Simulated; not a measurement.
# Mg3Be: one candidate structure, part 2 of 2

Where does Mg3Be go from the start given, TiAl3 (D0_22) type (I4/mmm, No. 139)?

DFT PBE, scalar-relativistic, plane waves, PAW. Earlier steps stand in the parts before.

## 4. The relaxation

Contents of input.yaml:

```yaml
crystal:
  lattice:
    - [-2.0766444258, 2.0766444258, 4.3881407795]
    - [2.0766444258, -2.0766444258, 4.3881407795]
    - [2.0766444258, 2.0766444258, -4.3881407795]
  atoms:
    - { symbol: Mg, position: [0.5, 0.5, 0.0] }
    - { symbol: Mg, position: [0.25, 0.75, 0.5] }
    - { symbol: Mg, position: [0.75, 0.25, 0.5] }
    - { symbol: Be, position: [0.0, 0.0, 0.0] }
basis:
  ecutwfc: 420
kpoints:
  mp_grid: { grid: [16, 16, 16] }
hamiltonian:
  xc: pbe
scf:
  occupations: { method: gaussian, width: 0.1 }
output:
  forces: true
  stress: true
  eigenvalues: true
relax:
  adjacent_minimum: "off"
  f_tol: 0.01
  max_steps: 80
  cell: { stress_tol: 0.05 }
```

On the command line:

```console
> dft run input.yaml --threads 1 --pin off --max-ram 2560MiB --backend cpu --events-out ev --progress --plain --runs-dir out
```

The log of the run:

```text
Warning: RAYON_NUM_THREADS=1 ignored (pool sized by the plan → 1); use --threads N
Engine: dft, aarch64-unknown-linux-gnu
Pseudopotentials: kind: paw
Pseudopotential: Mg, paw, valence charge 10, recommended cutoff 420 eV (normal), Mg.paw
Pseudopotential: Be, paw, valence charge 2, recommended cutoff 420 eV (normal), Be.paw
Functional definition: PBE
  parameter kappa = 0.804
  parameter beta = 0.06672455060314922
  exchange = pbe_x(kappa = kappa, mu = beta*pi^2/3)
  correlation = pbe_c(beta = beta)
Crystal: 4 atoms, lattice volume = 75.695 Å³
Basis set: ecut = 420 eV, 1475 PW (Γ), exchange–correlation on 72×72×72 points (8 copies of the dense FFT grid, shifted against one another)
Bands: 20, of which v1, the nominal top of the filled ones, is band 16 counted from 1 (15 counted from 0)
Symmetry: 16 space group operations
Space group: I4/mmm (ITA 139), of the structure as read, at distance tolerance 4.2e-5 Å
k-points: 349 of 4096
Non-local potential: Mg, projectors of the file, l = 0: 3, l = 1: 2, l = 2: 1
Non-local potential: Be, projectors of the file, l = 0: 2, l = 1: 2, l = 2: 1
PAW form: soft (Blöchl's): semilocal exchange-correlation on the pseudo side does not see the compensation charge
PAW one-centre angular grid: Mg, 110 points (default); XC on 64 Gauss nodes
PAW one-centre angular grid: Be, 110 points (default); XC on 64 Gauss nodes
Initial density: superposition of atomic densities (neutral atoms: chi_scale 0, normalization atom), corrected by the library's trained network
Initial wavefunctions: pseudopotential atomic-orbital guess
Functional: x = pbe(κ = 0.804, μ = 0.2195149727645171), c = pbe(β = 0.06672455060314922)
SCF iter   1: F=—  HF=-5862.958737 eV  |F-HF|=—  |Δ(HF+E_count)|=         —  Δρ=1.17e-3  dr2=2.77e-3  ethr=1.77e-3  ⟨swp⟩=6.3  Hψ=31583  notcnv=0
preconditioner: auto → Kerker (q_TF=auto, 2.364 Å⁻¹)  [metal: Δε(μ)=0.007 eV  Ē_g=5.337 eV  σ=0.100 eV  W_gap=0.04  n_scr=14 (ndim 8)  ℏωp=12.1 eV  f_vac=0.000  D(μ)=1.95/eV (n_scr^D=14)]
SCF iter   2: F=—  HF=-5862.957738 eV  |F-HF|=—  |Δ(HF+E_count)|=   9.99e-4  Δρ=7.63e-4  dr2=1.29e-3  ethr=8.65e-6  ⟨swp⟩=1.3  Hψ=9921  notcnv=0
SCF iter   3: F=—  HF=-5862.957414 eV  |F-HF|=—  |Δ(HF+E_count)|=   3.24e-4  Δρ=1.32e-4  dr2=1.62e-5  ethr=4.03e-6  ⟨swp⟩=2.0  Hψ=8232  notcnv=0
SCF iter   4: F=—  HF=-5862.957412 eV  |F-HF|=—  |Δ(HF+E_count)|=   1.33e-6  Δρ=4.67e-5  dr2=3.78e-6  ethr=5.05e-8  ⟨swp⟩=2.0  Hψ=12551  notcnv=0
SCF iter   5: F=—  HF=-5862.957411 eV  |F-HF|=—  |Δ(HF+E_count)|=   1.35e-6  Δρ=1.75e-5  dr2=6.75e-7  ethr=1.18e-8  ⟨swp⟩=2.8  Hψ=11992  notcnv=0
SCF iter   6: F=-5862.957411 eV  HF=-5862.957411 eV  |F-HF|=1.09e-8  |Δ(HF+E_count)|=   2.30e-7  Δρ=2.85e-6  dr2=1.54e-8  ethr=3.13e-10  ⟨swp⟩=3.4  Hψ=24255  notcnv=0
SCF 1 converged in 6 iterations: F = -5862.957411 eV  dr2 = 1.54e-8
relax step   1: F+E_penalty+E_count = -5862.95741078 eV  Δ(F+E_penalty+E_count) = +0.000e0 eV  max|allowed force component| = 7.373e-18 eV/Å  Δτ_max = 0.0000 Å  P = +0.082 GPa  Ω = 75.695 Å³  (6 SCF iters, dr2 threshold 1.00e-7 eV, accepted)
Crystal: 4 atoms, lattice volume = 75.761 Å³
Basis set: ecut = 420 eV, 1459 PW (Γ), exchange–correlation on 72×72×72 points (8 copies of the dense FFT grid, shifted against one another)
Initial density: handed on by an earlier stage of this run
Initial wavefunctions: those handed on with the density
iter 1 solved again at ethr=3.01e-6 eV; its pass at ethr=3.10e-3 eV (dr2=9.64e-4 eV) is discarded
SCF iter   1: F=—  HF=-5862.971371 eV  |F-HF|=—  |Δ(HF+E_count)|=         —  Δρ=8.64e-4  dr2=9.66e-4  ethr=3.01e-6  ⟨swp⟩=1.0  Hψ=39065  notcnv=0
preconditioner: auto → Kerker (q_TF=auto, 2.363 Å⁻¹)  [metal: Δε(μ)=0.006 eV  Ē_g=5.345 eV  σ=0.100 eV  W_gap=0.03  n_scr=14 (ndim 8)  ℏωp=12.1 eV  f_vac=0.000  D(μ)=2.01/eV (n_scr^D=14)]
SCF iter   2: F=—  HF=-5862.971319 eV  |F-HF|=—  |Δ(HF+E_count)|=   5.17e-5  Δρ=5.82e-4  dr2=4.11e-4  ethr=3.01e-6  ⟨swp⟩=1.0  Hψ=6987  notcnv=0
SCF iter   3: F=—  HF=-5862.971296 eV  |F-HF|=—  |Δ(HF+E_count)|=   2.30e-5  Δρ=6.37e-5  dr2=3.27e-6  ethr=1.28e-6  ⟨swp⟩=2.0  Hψ=8144  notcnv=0
SCF iter   4: F=—  HF=-5862.971300 eV  |F-HF|=—  |Δ(HF+E_count)|=   4.37e-6  Δρ=1.61e-5  dr2=2.32e-7  ethr=1.25e-9  ⟨swp⟩=6.0  Hψ=31776  notcnv=0
SCF iter   5: F=-5862.971300 eV  HF=-5862.971300 eV  |F-HF|=1.08e-8  |Δ(HF+E_count)|=   7.00e-8  Δρ=3.55e-6  dr2=1.87e-8  ethr=7.26e-10  ⟨swp⟩=2.1  Hψ=25094  notcnv=0
SCF 2 converged in 5 iterations: F = -5862.971300 eV  dr2 = 1.87e-8
relax step   2: F+E_penalty+E_count = -5862.97130028 eV  Δ(F+E_penalty+E_count) = -1.389e-2 eV  max|allowed force component| = 3.036e-18 eV/Å  Δτ_max = 0.0000 Å  P = +0.001 GPa  Ω = 75.761 Å³  energy of the carried Pulay correction = -1.893e-6 eV  (5 SCF iters, dr2 threshold 4.00e-7 eV, accepted)
Crystal: 4 atoms, lattice volume = 74.908 Å³
Basis set: ecut = 420 eV, 1469 PW (Γ), exchange–correlation on 72×72×72 points (8 copies of the dense FFT grid, shifted against one another)
iter 1 solved again at ethr=1.42e-5 eV; its pass at ethr=3.10e-3 eV (dr2=4.55e-3 eV) is discarded
SCF iter   1: F=—  HF=-5862.986650 eV  |F-HF|=—  |Δ(HF+E_count)|=         —  Δρ=1.83e-3  dr2=4.54e-3  ethr=1.42e-5  ⟨swp⟩=2.0  Hψ=38562  notcnv=0
preconditioner: auto → Kerker (q_TF=auto, 2.368 Å⁻¹)  [metal: Δε(μ)=0.006 eV  Ē_g=5.408 eV  σ=0.100 eV  W_gap=0.03  n_scr=14 (ndim 8)  ℏωp=12.1 eV  f_vac=0.000  D(μ)=1.43/eV (n_scr^D=10)]
SCF iter   2: F=—  HF=-5862.986349 eV  |F-HF|=—  |Δ(HF+E_count)|=   3.01e-4  Δρ=1.22e-3  dr2=1.92e-3  ethr=1.42e-5  ⟨swp⟩=1.0  Hψ=6981  notcnv=0
SCF iter   3: F=—  HF=-5862.986209 eV  |F-HF|=—  |Δ(HF+E_count)|=   1.41e-4  Δρ=1.38e-4  dr2=1.56e-5  ethr=5.99e-6  ⟨swp⟩=2.0  Hψ=8260  notcnv=0
SCF iter   4: F=—  HF=-5862.986208 eV  |F-HF|=—  |Δ(HF+E_count)|=   4.41e-7  Δρ=2.59e-5  dr2=5.49e-7  ethr=4.88e-8  ⟨swp⟩=2.2  Hψ=10888  notcnv=0
SCF iter   5: F=-5862.986208 eV  HF=-5862.986208 eV  |F-HF|=1.95e-8  |Δ(HF+E_count)|=   1.38e-7  Δρ=5.46e-6  dr2=2.07e-8  ethr=1.25e-9  ⟨swp⟩=5.1  Hψ=31013  notcnv=0
SCF 3 converged in 5 iterations: F = -5862.986208 eV  dr2 = 2.07e-8
relax step   3: F+E_penalty+E_count = -5862.98620811 eV  Δ(F+E_penalty+E_count) = -1.491e-2 eV  max|allowed force component| = 1.735e-18 eV/Å  Δτ_max = 0.0000 Å  P = +0.369 GPa  Ω = 74.908 Å³  energy of the carried Pulay correction = +3.483e-5 eV  (5 SCF iters, dr2 threshold 4.00e-7 eV, accepted)
[... from here on, the SCF cycles and remarks between the steps are left out ...]
relax step   4: F+E_penalty+E_count = -5862.98600010 eV  Δ(F+E_penalty+E_count) = +2.080e-4 eV  max|allowed force component| = 1.735e-18 eV/Å  Δτ_max = 0.0000 Å  P = -0.719 GPa  Ω = 76.617 Å³  energy of the carried Pulay correction = -3.415e-5 eV  (4 SCF iters, dr2 threshold 4.00e-7 eV, rejected (line search))
relax step   5: F+E_penalty+E_count = -5862.98815506 eV  Δ(F+E_penalty+E_count) = -1.947e-3 eV  max|allowed force component| = 1.972e-31 eV/Å  Δτ_max = 0.0000 Å  P = +0.027 GPa  Ω = 75.387 Å³  energy of the carried Pulay correction = +1.558e-5 eV  (7 SCF iters, accepted)
relax step   6: F+E_penalty+E_count = -5862.98888118 eV  Δ(F+E_penalty+E_count) = -7.261e-4 eV  max|allowed force component| = 1.518e-18 eV/Å  Δτ_max = 0.0000 Å  P = -0.049 GPa  Ω = 75.439 Å³  energy of the carried Pulay correction = +1.380e-5 eV  (5 SCF iters, dr2 threshold 1.68e-8 eV, accepted)
relax step   7: F+E_penalty+E_count = -5862.98932648 eV  Δ(F+E_penalty+E_count) = -4.453e-4 eV  max|allowed force component| = 4.337e-19 eV/Å  Δτ_max = 0.0000 Å  P = -0.056 GPa  Ω = 75.076 Å³  energy of the carried Pulay correction = +3.017e-5 eV  (5 SCF iters, dr2 threshold 6.03e-8 eV, accepted)
relax step   8: F+E_penalty+E_count = -5862.98940287 eV  Δ(F+E_penalty+E_count) = -7.639e-5 eV  max|allowed force component| = 9.758e-19 eV/Å  Δτ_max = 0.0000 Å  P = +0.002 GPa  Ω = 74.948 Å³  energy of the carried Pulay correction = +3.556e-5 eV  (4 SCF iters, dr2 threshold 1.13e-8 eV, accepted)
relax step   9: F+E_penalty+E_count = -5862.99059562 eV  Δ(F+E_penalty+E_count) = -1.193e-3 eV  max|allowed force component| = 1.171e-30 eV/Å  Δτ_max = 0.0000 Å  P = +0.028 GPa  Ω = 74.716 Å³  energy of the carried Pulay correction = +4.580e-5 eV  (7 SCF iters, accepted)
relax step  10: F+E_penalty+E_count = -5862.99177504 eV  Δ(F+E_penalty+E_count) = -1.179e-3 eV  max|allowed force component| = 4.879e-19 eV/Å  Δτ_max = 0.0000 Å  P = +0.196 GPa  Ω = 74.016 Å³  energy of the carried Pulay correction = +7.657e-5 eV  (6 SCF iters, dr2 threshold 1.68e-8 eV, accepted)
relax step  11: F+E_penalty+E_count = -5862.99197260 eV  Δ(F+E_penalty+E_count) = -1.976e-4 eV  max|allowed force component| = 8.674e-19 eV/Å  Δτ_max = 0.0000 Å  P = -0.080 GPa  Ω = 74.672 Å³  energy of the carried Pulay correction = +4.846e-5 eV  (5 SCF iters, dr2 threshold 2.03e-7 eV, accepted)
relax step  12: F+E_penalty+E_count = -5862.99232681 eV  Δ(F+E_penalty+E_count) = -3.542e-4 eV  max|allowed force component| = 5.421e-19 eV/Å  Δτ_max = 0.0000 Å  P = +0.009 GPa  Ω = 74.445 Å³  energy of the carried Pulay correction = +5.820e-5 eV  (4 SCF iters, dr2 threshold 5.25e-8 eV, accepted)
relax step  13: F+E_penalty+E_count = -5862.99232762 eV  Δ(F+E_penalty+E_count) = -8.093e-7 eV  max|allowed force component| = 1.626e-19 eV/Å  Δτ_max = 0.0000 Å  P = -0.040 GPa  Ω = 74.469 Å³  energy of the carried Pulay correction = +5.741e-5 eV  (6 SCF iters, accepted)
relax step  14: F+E_penalty+E_count = -5862.99236101 eV  Δ(F+E_penalty+E_count) = -3.340e-5 eV  max|allowed force component| = 3.795e-19 eV/Å  Δτ_max = 0.0000 Å  P = +0.009 GPa  Ω = 74.411 Å³  energy of the carried Pulay correction = +5.973e-5 eV  (4 SCF iters, dr2 threshold 7.17e-9 eV, accepted)
Initial wavefunctions: pseudopotential atomic-orbital guess (no wavefunctions were taken with the density)
iter 1 solved again at ethr=9.08e-8 eV; its pass at ethr=3.10e-3 eV (dr2=2.91e-5 eV) is discarded
SCF iter   1: F=—  HF=-5862.993088 eV  |F-HF|=—  |Δ(HF+E_count)|=         —  Δρ=9.79e-5  dr2=4.66e-7  ethr=9.08e-8  ⟨swp⟩=3.0  Hψ=48335  notcnv=0
SCF iter   2: F=—  HF=-5862.993090 eV  |F-HF|=—  |Δ(HF+E_count)|=   1.77e-6  Δρ=4.93e-5  dr2=1.11e-7  ethr=1.46e-9  ⟨swp⟩=2.0  Hψ=12368  notcnv=0
SCF iter   3: F=—  HF=-5862.993094 eV  |F-HF|=—  |Δ(HF+E_count)|=   3.66e-6  Δρ=8.09e-6  dr2=4.60e-9  ethr=3.47e-10  ⟨swp⟩=2.0  Hψ=12379  notcnv=0
SCF iter   4: F=—  HF=-5862.993094 eV  |F-HF|=—  |Δ(HF+E_count)|=   9.17e-8  Δρ=5.82e-7  dr2=1.54e-10  ethr=1.44e-11  ⟨swp⟩=2.0  Hψ=12585  notcnv=0
SCF iter   5: F=-5862.993094 eV  HF=-5862.993094 eV  |F-HF|=9.09e-13  |Δ(HF+E_count)|=  3.06e-10  Δρ=6.58e-8  dr2=2.64e-12  ethr=1.00e-12  ⟨swp⟩=4.0  Hψ=21038  notcnv=0
SCF 15 converged in 5 iterations: F = -5862.993094 eV  dr2 = 2.64e-12
relax step  15: F+E_penalty+E_count = -5862.99309362 eV  Δ(F+E_penalty+E_count) = -7.326e-4 eV  max|allowed force component| = 1.626e-19 eV/Å  Δτ_max = 0.0000 Å  P = +0.032 GPa  Ω = 74.411 Å³  stress off target by 4.38e-2 GPa  SCF on the basis re-selected at this cell (its energy is not comparable with the rows above)  (5 SCF iters)
basis re-selected at this cell: Δ(F+E_penalty+E_count) = -7.326e-4 eV, ΔP = +0.023 GPa vs the last step (what re-selecting the basis moved, of the pressure what is left beyond the Pulay correction that the steps carried, after the strain that the cell walked since its last selection, with what the two solves' SCF thresholds leave and, on support functions, any second-order correction that the steps lacked; it is no measure of the basis error at this ecutwfc). This SCF's stress stands 4.38e-2 GPa from its target on what of the cell is left free (relax.cell.stress_tol is 5.00e-2 GPa) and its largest allowed force component is 1.63e-19 eV/Å (relax.f_tol is 1.00e-2 eV/Å): within both
SCF converged after 5 iterations
Free energy (F): -5862.993094 eV
Harris-Foulkes:  -5862.993094 eV  (|F-HF|=9.09e-13)
Internal energy: -5862.986096 eV  (E = F + TS)
E sigma→0 (E₀):  -5862.989595 eV
Entropy (-TS):   -0.006997 eV (-1.749 meV/atom)
Fermi energy:    6.186903 eV
--- Per-component energies (eV) ---
  E_band       = -1051.170408
  E_kinetic    = 242.183451
  E_local      = -4942.326667  (includes V_loc(G=0)·N_el)
  E_nonlocal   = 291.254480
  E_hartree    = 1785.840268
  E_xc         = -104.154691
  E_vxc        = -129.691824  (∫ρ·V_xc dr)
  E_paw        = -936.099973  (= ΣΔE_a)
  E_vpaw       = -84.270385  (= ΣTr[D̂ρ^β])
  E_aug_tail   = -0.000008  (compensation charges beyond the density's cutoff)
  E_ewald      = -2199.682956
  E_smearing   = -0.006997  (= −TS)
  E_closure    = 0.000000  (closes the sum)
  Σ components = -5862.993094   (vs F -5862.993094, Δ=0.00e0)
--- Forces (eV/Å), atoms counted from 1 ---
  atom   1  Mg     0.00000000     0.00000000     0.00000000
  atom   2  Mg     0.00000000     0.00000000     0.00000000
  atom   3  Mg     0.00000000     0.00000000     0.00000000
  atom   4  Be     0.00000000     0.00000000     0.00000000
  max |Σ_I F_I| component: 2.17e-19 eV/Å
--- Stress (GPa, compression-positive) ---
        0.043776       0.000000       0.000000
        0.000000       0.043776       0.000000
        0.000000      -0.000000       0.008316
  P = ⅓ Tr σ = 0.0320 GPa (0.320 kbar)
--- Band table (eV; the first three rows and the last of 349) ---
  k-point 0: bands = ["-69.8773", "-69.7257", "-69.7239", "-36.6533", "-36.6240", "-36.6240", "-36.4848", "-36.4848", "-36.4804", "-36.4771", "-36.4682", "-36.4682", "-1.4683", "6.8386", "6.8386", "6.9947", "7.9414", "7.9414", "8.3477", "8.4503"]
  k-point 1: bands = ["-69.8772", "-69.7257", "-69.7239", "-36.6533", "-36.6241", "-36.6240", "-36.4847", "-36.4841", "-36.4803", "-36.4771", "-36.4689", "-36.4682", "-1.4126", "6.5201", "6.6041", "6.6531", "7.7459", "8.1687", "8.7648", "8.7657"]
  k-point 2: bands = ["-69.8772", "-69.7256", "-69.7240", "-36.6534", "-36.6244", "-36.6238", "-36.4847", "-36.4823", "-36.4800", "-36.4771", "-36.4709", "-36.4681", "-1.2456", "5.9684", "6.0088", "6.2503", "7.3105", "8.3796", "8.7001", "9.6053"]
  k-point 348: bands = ["-69.8771", "-69.7258", "-69.7240", "-36.6506", "-36.6260", "-36.6260", "-36.4836", "-36.4816", "-36.4816", "-36.4769", "-36.4695", "-36.4695", "1.2064", "1.2462", "4.8174", "4.8174", "5.7464", "6.5958", "12.5674", "12.5674"]
--- Relaxed structure (14 steps of the walk, 13 accepted, 1 SCFs on fresh bases) ---
  F+E_penalty+E_count = -5862.99309362 eV   max|allowed force component| = 1.626e-19 eV/Å   (the final SCF, on the basis selected at the relaxed cell)
  cell:  # Å, volume = 74.4113 Å³
    - [-2.259255135118723, 2.259255135118723, 3.644585632194109]
    - [2.259255135118723, -2.259255135118723, 3.644585632194109]
    - [2.259255135118723, 2.259255135118723, -3.644585632194109]
  atoms:
    - { symbol: Mg, position: [0.49999999999999994, 0.49999999999999994, 1.6874563658164413e-34] }
    - { symbol: Mg, position: [0.24999999999999992, 0.7500000000000001, 0.5000000000000001] }
    - { symbol: Mg, position: [0.7500000000000001, 0.24999999999999992, 0.5000000000000001] }
    - { symbol: Be, position: [2.55631158009207e-36, -1.0254872631131212e-34, -6.923981169149376e-35] }
```

Wall time 6.6 min (1 thread of Arm Neoverse V1, shared host); peak memory 0.67 GiB.

The steps of the relaxation:

| step | E - E(step 1) (eV/cell) | largest force component (eV/Å) | pressure (GPa) | volume (Å³) |
| --- | --- | --- | --- | --- |
| 1 | 0.0000 | 0.0000 | 0.08 | 75.69 |
| 2 | -0.0139 | 0.0000 | 0.00 | 75.76 |
| 3 | -0.0288 | 0.0000 | 0.37 | 74.91 |
| 4 | -0.0286 | 0.0000 | -0.72 | 76.62 |
| 5 | -0.0307 | 0.0000 | 0.03 | 75.39 |
| 6 | -0.0315 | 0.0000 | -0.05 | 75.44 |
| 7 | -0.0319 | 0.0000 | -0.06 | 75.08 |
| 8 | -0.0320 | 0.0000 | 0.00 | 74.95 |
| 9 | -0.0332 | 0.0000 | 0.03 | 74.72 |
| 10 | -0.0344 | 0.0000 | 0.20 | 74.02 |
| 11 | -0.0346 | 0.0000 | -0.08 | 74.67 |
| 12 | -0.0349 | 0.0000 | 0.01 | 74.44 |
| 13 | -0.0349 | 0.0000 | -0.04 | 74.47 |
| 14 | -0.0349 | 0.0000 | 0.01 | 74.41 |
| 15 | -0.0357 | 0.0000 | 0.03 | 74.41 |

Step 1 is the start. Step 15 repeats the geometry before it on a plane-wave basis chosen anew for that cell, so its energy need not be comparable with the rows above. Step 4 was tried and not accepted.

Lengths and angles in the start's conventional setting:

|  | before | after | change |
| --- | --- | --- | --- |
| a (Å) | 4.153 | 4.519 | +8.8 % |
| b (Å) | 4.153 | 4.519 | +8.8 % |
| c (Å) | 8.776 | 7.289 | -16.9 % |
| volume (Å³/atom) | 18.92 | 18.60 | -1.7 % |
| shortest distance (Å) | 2.937 | 2.903 | -1.2 % |
| space group (0.01 Å) | I4/mmm | I4/mmm | same |

The run keeps the 16 symmetry operations of the start, so it could not have lowered the symmetry.

## 5. Results

This closing draws on all 2 parts. Changes of volume or cell count from the first structure of part 1.

Formation energies count from the elements, computed with the same settings in runs not shown here.

```
                          quantity                                                                      value
               cell (conventional)  a = 4.519 Å, b = 4.519 Å, c = 7.289 Å, α = 90.00°, β = 90.00°, γ = 90.00°
                       space group                                                           I4/mmm (No. 139)
                            volume                                                              18.60 Å³/atom
                   gap on the mesh                                                               none (metal)
formation energy from the elements                                                             +0.295 eV/atom
```

In words: The space group stayed I4/mmm, and from the first guess the volume went from 15.95 to 18.60 Å³/atom. The formation energy of +0.29 eV/atom is positive, so the elements lie lower than this structure; another structure of the compound can lie lower.
